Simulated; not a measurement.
**TiSiH2 (quintet): the correlation ladder at distance Ti1–Si2 = 6.886 Å, def2-SVP**

An exercise on one series of results from a longer session: the logs are not shown, and one member is left open.

Method: def2-SVP, core rule «outside noble gas», up to 14 orbitals frozen; program: unnamed code, Gaussian basis.

Plan: UHF; CCSD(T) on ROHF; CCSD(T) on UHF; CISD; CCSDT(Q) on ROHF; CCSDT(Q) on UHF; CASSCF and MRCISD+Q, 6 electrons in 6 orbitals; CASSCF and NEVPT2, 6 electrons in 6 orbitals.

12 further runs of the same task are left out: 1 for a mislabelled method, 10 that didn't finish, 1 set aside as unsound or not needed.

## The system

The geometry derives from a PBE0/def2-TZVP stationary point (not a proven minimum). One bond is set to the value named and the two fragments are kept rigid.

4 atoms, charge 0, spin multiplicity 5.

Atoms are counted from 1 here; the program's logs count them from 0.

Bond lengths: Ti1–H3 1.742 Å, Ti1–H4 1.742 Å. Angles: H3–Ti1–H4 122.5°.

Set-up of the first run:

in.yaml reads:

```yaml
crystal:
  periodic: [false, false, false]
  atoms:
    - {symbol: Ti, position_ang: [0.000000, 0.000000, 1.302759]}
    - {symbol: Si, position_ang: [0.000000, 0.000000, -5.583242]}
    - {symbol: H, position_ang: [0.000000, 1.527869, 2.140242]}
    - {symbol: H, position_ang: [0.000000, -1.527869, 2.140242]}
basis:
  gaussian: {orbitals: def2-SVP}
magnetization: {spin_polarized: true, initial_magnetization: 4}
hamiltonian: {xc: hf}
output: {orbitals: {seedname: orbitals}}
```

Command:

```console
$ dft run in.yaml --threads 1 --pin off --events-out ev --progress --plain --max-ram 2393MiB
```

Steps of the session up to this table: UHF; CCSD(T) on ROHF; CCSD(T) on UHF; CISD; CCSDT(Q) on ROHF; CCSDT(Q) on UHF; CASSCF and MRCISD+Q, 6 electrons in 6 orbitals; CASSCF and NEVPT2, 6 electrons in 6 orbitals.

One table of the session follows, with a row left open; its other results are not shown here.

| method | from RCCSDT(Q) (meV) |
| --- | --- |
| RHF | +4165.3 |
| UHF | +3952.0 |
| RMP2 | +1220.6 |
| UMP2 | +1136.2 |
| CISD | +409.5 |
| RCCSD | +115.3 |
| UCCSD | +54.8 |
| RCCSD(T) | +38.9 |
| UCCSD(T) | -17.5 |
| RCCSDT | +2.0 |
| UCCSDT | ? |
| RCCSDT(Q) | 0 |
| UCCSDT(Q) | -55.5 |
| CASSCF pair | +3760.4 |
| NEVPT2 pair | +1170.2 |
| MRCISD pair | +354.3 |
| MRCISD+Q pair | +9.7 |

**Question.** Estimate the row for UCCSDT.

The run gave: from RCCSDT(Q) (meV): -53.3. In the column «from RCCSDT(Q) (meV)» it lies between UCCSDT(Q) (-55.5) and UCCSD(T) (-17.5).

Time and hardware: 8 timed runs behind this (inputs of 4 atoms) needed 6.5 s to 2.4 min of wall time each (median 34 s), on one thread of Intel Xeon 6975P-C. Of these: CCSD(T)/def2-SVP (2 runs), 48 to 49 s each; CCSDT(Q)/def2-SVP (2 runs), 2.1 to 2.4 min each. This isn't a like-for-like benchmark. The hosts were shared, and the program was a development build.
